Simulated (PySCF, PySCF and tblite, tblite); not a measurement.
# C₅H₅F₂N₂−: a path driven as rotation about a bond, and NMR exchange

How fast is rotation about a bond in C₅H₅F₂N₂− (`Cc1[n-]ncc1C(F)F`), and when do the exchanging lines merge?

Programs: PySCF 2.14.0 with density-fitted response routines of our own, and tblite 0.8.0. All values are computed, except where a source is named. Atoms count from 0 throughout.

## (1) The starting structure

14 atoms, charge -1, multiplicity 1; geometry from: force field or distance geometry start.

Bonds of the start (Å): C0–C1 1.48, C0–H10 1.09, C0–H11 1.09, C0–H9 1.10, C1–C5 1.39, C1–N2 1.35, C4–C5 1.38, C4–H12 1.09, C5–C6 1.45, C6–F7 1.37, C6–F8 1.37, C6–H13 1.09, N2–N3 1.34, N3–C4 1.35.

## (2) GFN2-xTB relaxation, start minimum

The job: settings as JSON, then the geometry in Å.

```
{"job": {"xc": "GFN2-xTB", "basis": "xTB", "kind": "relax"}, "charge": -1, "multiplicity": 1}
C      1.111300    -0.125100    -1.584100
C      0.615300     0.535300    -0.353600
N      1.148000     1.712100     0.028500
N      0.538000     2.080600     1.166200
C     -0.325500     1.093400     1.482800
C     -0.351300     0.089300     0.537700
C     -1.194200    -1.093400     0.477100
F     -1.703000    -1.437900     1.700100
F     -0.528500    -2.203900     0.031300
H      0.246300    -0.458500    -2.177900
H      1.714700    -0.990900    -1.324600
H      1.697400     0.561900    -2.187700
H     -0.937600     1.151500     2.379600
H     -2.031600    -0.915000    -0.197400
```

On the command line:

```sh
> OMP_NUM_THREADS=1 python ens_run.py task.json out
```

One launch serves the whole session.

The log of the run:

```text
step      E/eV     max force
  0    -782.81747    1.894
  1    -782.90007    0.854
  2    -782.92157    0.344
  3    -782.93636    0.221
  4    -782.94308    0.182
  5    -782.94672    0.105
  6    -782.94849    0.105
  7    -782.94976    0.074
  8    -782.95039    0.050
  9    -782.95065    0.048
 10    -782.95085    0.040
 11    -782.95109    0.051
 12    -782.95131    0.046
 13    -782.95147    0.032
 14    -782.95162    0.037
 15    -782.95184    0.046
 16    -782.95218    0.059
 17    -782.95260    0.060
 18    -782.95296    0.054
 19    -782.95325    0.049
 20    -782.95355    0.052
 21    -782.95389    0.059
 22    -782.95430    0.063
 23    -782.95476    0.064
 24    -782.95537    0.089
 25    -782.95634    0.118
 26    -782.95802    0.144
 27    -782.96022    0.139
 28    -782.96270    0.194
 29    -782.96475    0.225
 30    -782.96859    0.180
 31    -782.97116    0.167
 32    -782.97718    0.286
 33    -782.97924    0.137
 34    -782.98228    0.132
 35    -782.98583    0.283
 36    -782.98779    0.136
 37    -782.99018    0.116
 38    -782.99121    0.490
 39    -782.99762    0.104
 40    -783.00027    0.124
 41    -782.99360    0.582
 42    -783.00393    0.149
 43    -783.00594    0.156
 44    -783.00061    0.624
 45    -783.01192    0.106
 46    -783.01450    0.101
 47    -783.00967    0.612
 48    -783.01946    0.056
 49    -783.02163    0.070
 50    -783.01908    0.503
 51    -783.02528    0.061
 52    -783.02660    0.071
 53    -783.02780    0.217
 54    -783.02883    0.070
 55    -783.02928    0.047
 56    -783.03000    0.057
 57    -783.03028    0.057
 58    -783.03073    0.059
 59    -783.03121    0.063
 60    -783.03178    0.061
 61    -783.03232    0.065
 62    -783.03285    0.062
 63    -783.03348    0.059
 64    -783.03441    0.076
 65    -783.03499    0.062
 66    -783.03583    0.075
 67    -783.03665    0.064
 68    -783.03721    0.126
 69    -783.03830    0.098
 70    -783.03906    0.090
 71    -783.04003    0.096
 72    -783.04036    0.064
 73    -783.04060    0.040
 74    -783.04084    0.033
 75    -783.04101    0.030
 76    -783.04120    0.031
 77    -783.04130    0.037
 78    -783.04146    0.040
 79    -783.04164    0.035
 80    -783.04187    0.030
 81    -783.04208    0.028
 82    -783.04223    0.023
 83    -783.04232    0.021
 84    -783.04237    0.021
 85    -783.04243    0.020
 86    -783.04249    0.022
 87    -783.04256    0.022
 88    -783.04263    0.029
 89    -783.04269    0.030
 90    -783.04279    0.025
 91    -783.04297    0.033
 92    -783.04314    0.040
 93    -783.04337    0.041
 94    -783.04359    0.038
 95    -783.04381    0.032
 96    -783.04397    0.041
 97    -783.04410    0.041
 98    -783.04424    0.023
 99    -783.04435    0.022
100    -783.04439    0.024
101    -783.04444    0.021
102    -783.04449    0.019
103    -783.04455    0.022
104    -783.04461    0.024
105    -783.04469    0.025
106    -783.04478    0.025
107    -783.04487    0.025
108    -783.04495    0.027
109    -783.04504    0.028
110    -783.04515    0.028
111    -783.04528    0.027
112    -783.04540    0.028
113    -783.04548    0.026
114    -783.04554    0.021
115    -783.04558    0.013
116    -783.04562    0.009
117    -783.04564    0.009
118    -783.04566    0.009
119    -783.04568    0.010
120    -783.04571    0.012
121    -783.04574    0.011
122    -783.04577    0.015
123    -783.04580    0.019
124    -783.04583    0.020
125    -783.04587    0.016
126    -783.04590    0.011
127    -783.04592    0.010
128    -783.04595    0.013
129    -783.04597    0.013
130    -783.04598    0.008
131    -783.04599    0.004
132    -783.04599    0.003
133    -783.04599    0.003
```

The energy fell by 0.229 eV, and the atoms moved 0.70 Å (root mean square).

## (3) Relaxed scan, rotation

The job: settings as JSON, then the geometry in Å.

```
{"job": {"xc": "GFN2-xTB", "basis": "xTB", "coordinate": [["t", [4, 5, 6, 7], 0.16666666666666666], ["t", [4, 5, 6, 8], 0.16666666666666666], ["t", [4, 5, 6, 13], 0.16666666666666666], ["t", [1, 5, 6, 7], 0.16666666666666666], ["t", [1, 5, 6, 8], 0.16666666666666666], ["t", [1, 5, 6, 13], 0.16666666666666666]], "kind": "drive"}, "charge": -1, "multiplicity": 1}
C      0.892963     0.016997    -1.745798
C      0.588059     0.582352    -0.395379
N      1.128168     1.717233     0.035537
N      0.673752     1.972333     1.272408
C     -0.154207     1.000374     1.626363
C     -0.264782     0.055172     0.595347
C     -1.049044    -1.174128     0.521757
F     -2.417266    -0.992160     0.672868
F     -0.757886    -2.100812     1.513795
H     -0.013813    -0.068666    -2.351004
H      1.342297    -0.976671    -1.664642
H      1.592348     0.675585    -2.256526
H     -0.641270     0.998803     2.588660
H     -0.920000    -1.706885    -0.435552
```

The log of the run:

```text
point  coordinate     E/eV
  0    -15.000     -783.04114
  1     -0.100     -783.02835
  2     14.800     -783.00863
  3     29.800     -782.98518
  4     44.900     -782.96207
  5     60.000     -782.94569
  6     75.100     -782.94355
  7     90.200     -782.95822
  8    105.300     -782.98621
  9    120.300     -783.01846
 10    135.200     -783.04363
 11    150.100     -783.05316
```

The highest point is number 6, 2.3 kcal/mol above the first.

## (4) Nudged elastic band, leg 1

The job, as its differences from that of step 3:

```diff
@@ -1,2 +1,2 @@
-{"job": {"xc": "GFN2-xTB", "basis": "xTB", "coordinate": [["t", [4, 5, 6, 7], 0.16666666666666666], ["t", [4, 5, 6, 8], 0.16666666666666666], ["t", [4, 5, 6, 13], 0.16666666666666666], ["t", [1, 5, 6, 7], 0.16666666666666666], ["t", [1, 5, 6, 8], 0.16666666666666666], ["t", [1, 5, 6, 13], 0.16666666666666666]], "kind": "drive"}, "charge": -1, "multiplicity": 1}
+{"job": {"xc": "GFN2-xTB", "basis": "xTB", "kind": "neb"}, "charge": -1, "multiplicity": 1}
 C      0.892963     0.016997    -1.745798
```

The log of the run:

```text
image   E - E0 / eV
  0       0.0000
  1       0.0177
  2       0.0617
  3       0.1005
  4       0.0873
  5       0.0270
  6      -0.0075
```

The highest point is number 3, 2.3 kcal/mol above the first.

## (5) Saddle search, leg 1

The job: settings as JSON, then the geometry in Å.

```
{"job": {"xc": "GFN2-xTB", "basis": "xTB", "kind": "saddle"}, "charge": -1, "multiplicity": 1}
C      0.655477     0.174634    -1.838688
C      0.530047     0.621452    -0.418336
N      1.138607     1.714245     0.038451
N      0.868371     1.849511     1.342998
C      0.084623     0.846214     1.716721
C     -0.182807     0.007985     0.627268
C     -0.959418    -1.242747     0.615446
F     -1.568933    -1.506526    -0.591903
F     -2.000101    -1.242464     1.520386
H     -0.320640     0.122852    -2.324861
H      1.108768    -0.818858    -1.892091
H      1.286073     0.877693    -2.379217
H     -0.269344     0.751501     2.732855
H     -0.370724    -2.155492     0.850969
```

The log of the run:

```text
step      E/eV     max force
  0    -782.94547   0.0476
  1    -782.94325   0.1167
  2    -782.94535   0.0314
  3    -782.94405   0.0354
  4    -782.94290   0.0805
  5    -782.94377   0.0097
  6    -782.94334   0.0112
  7    -782.94300   0.0293
  8    -782.94319   0.0045
  9    -782.94304   0.0073
 10    -782.94296   0.0093
 11    -782.94294   0.0037
lowest wavenumbers (cm-1): -42.0 101.4 147.5 170.2 254.2 283.4
```

Point group C1; 1 imaginary mode, 42i cm⁻¹, carried by F7, F8, C0. Steps downhill from it reached both ends.

## (6) Shieldings, start: CAM-B3LYP/pcSseg-1

The job: settings as JSON, then the geometry in Å.

```
{"job": {"kind": "nmr", "xc": "CAM-B3LYP", "basis": "pcSseg-1", "pop": false}, "charge": -1, "multiplicity": 1}
C      0.892963     0.016997    -1.745798
C      0.588059     0.582352    -0.395379
N      1.128168     1.717233     0.035537
N      0.673752     1.972333     1.272408
C     -0.154207     1.000374     1.626363
C     -0.264782     0.055172     0.595347
C     -1.049044    -1.174128     0.521757
F     -2.417266    -0.992160     0.672868
F     -0.757886    -2.100812     1.513795
H     -0.013813    -0.068666    -2.351004
H      1.342297    -0.976671    -1.664642
H      1.592348     0.675585    -2.256526
H     -0.641270     0.998803     2.588660
H     -0.920000    -1.706885    -0.435552
```

The log of the run:

```text
coarse grid: 12832 points
cycle   1  E = -502.2855612037  dE =  1.649e+00  |g| = 8.550e-01  |ddm| = 3.654e+00
cycle   2  E = -502.2360340694  dE =  4.953e-02  |g| = 1.089e+00  |ddm| = 2.050e+00
cycle   3  E = -502.4303099876  dE = -1.943e-01  |g| = 1.152e-01  |ddm| = 1.063e+00
cycle   4  E = -502.4324722811  dE = -2.162e-03  |g| = 6.720e-02  |ddm| = 1.455e-01
cycle   5  E = -502.4334466860  dE = -9.744e-04  |g| = 1.456e-02  |ddm| = 8.734e-02
cycle   6  E = -502.4334893637  dE = -4.268e-05  |g| = 5.354e-03  |ddm| = 2.270e-02
cycle   7  E = -502.4334955311  dE = -6.167e-06  |g| = 8.188e-04  |ddm| = 6.429e-03
final grid: 128096 points
cycle   8  E = -502.5114456940  dE = -3.066e-05  |g| = 5.264e-03  |ddm| = 2.142e-02
cycle   9  E = -502.5114449796  dE =  7.144e-07  |g| = 6.096e-03  |ddm| = 9.551e-03
cycle  10  E = -502.5114507286  dE = -5.749e-06  |g| = 4.633e-04  |ddm| = 4.145e-03
cycle  11  E = -502.5114507687  dE = -4.016e-08  |g| = 1.884e-04  |ddm| = 5.442e-04
cycle  12  E = -502.5114507767  dE = -8.006e-09  |g| = 6.106e-05  |ddm| = 2.549e-04
cycle  13  E = -502.5114507775  dE = -7.618e-10  |g| = 2.097e-05  |ddm| = 8.499e-05
converged SCF energy = -502.5114507775

GIAO shielding tensors (ppm)
atom      isotropic    diamagn.    paramagn.     s11        s22        s33       span
  0 C      169.297     247.103     -77.805    160.313    160.584    186.994     26.681
  1 C       37.326     252.803    -215.477    -64.039     52.857    123.158    187.197
  2 N     -107.824     335.649    -443.473   -316.022   -150.825    143.374    459.396
  3 N     -109.006     332.685    -441.690   -352.090   -152.025    177.098    529.189
  4 C       43.608     246.904    -203.296    -56.067     63.281    123.610    179.678
  5 C       72.294     263.272    -190.978     13.691     60.614    142.575    128.884
  6 C       57.298     237.561    -180.263     36.094     64.147     71.652     35.559
  7 F      284.892     473.317    -188.425    166.691    335.108    352.877    186.186
  8 F      284.993     473.314    -188.322    166.808    335.214    352.956    186.148
  9 H       29.563      30.495      -0.932     24.909     28.807     34.973     10.064
 10 H       29.564      30.500      -0.936     24.907     28.816     34.969     10.062
 11 H       29.393      28.925       0.468     25.176     28.343     34.660      9.484
 12 H       24.326      31.844      -7.518     22.283     23.171     27.524      5.240
 13 H       24.791      30.130      -5.339     21.924     24.283     28.166      6.242
```

It took 23 s on 1 thread of Arm Neoverse V2, shared host; peak memory 0.87 GiB.

Key values: HOMO -2.87 eV, LUMO 5.99 eV.

(Continued in part 2 of 2.)
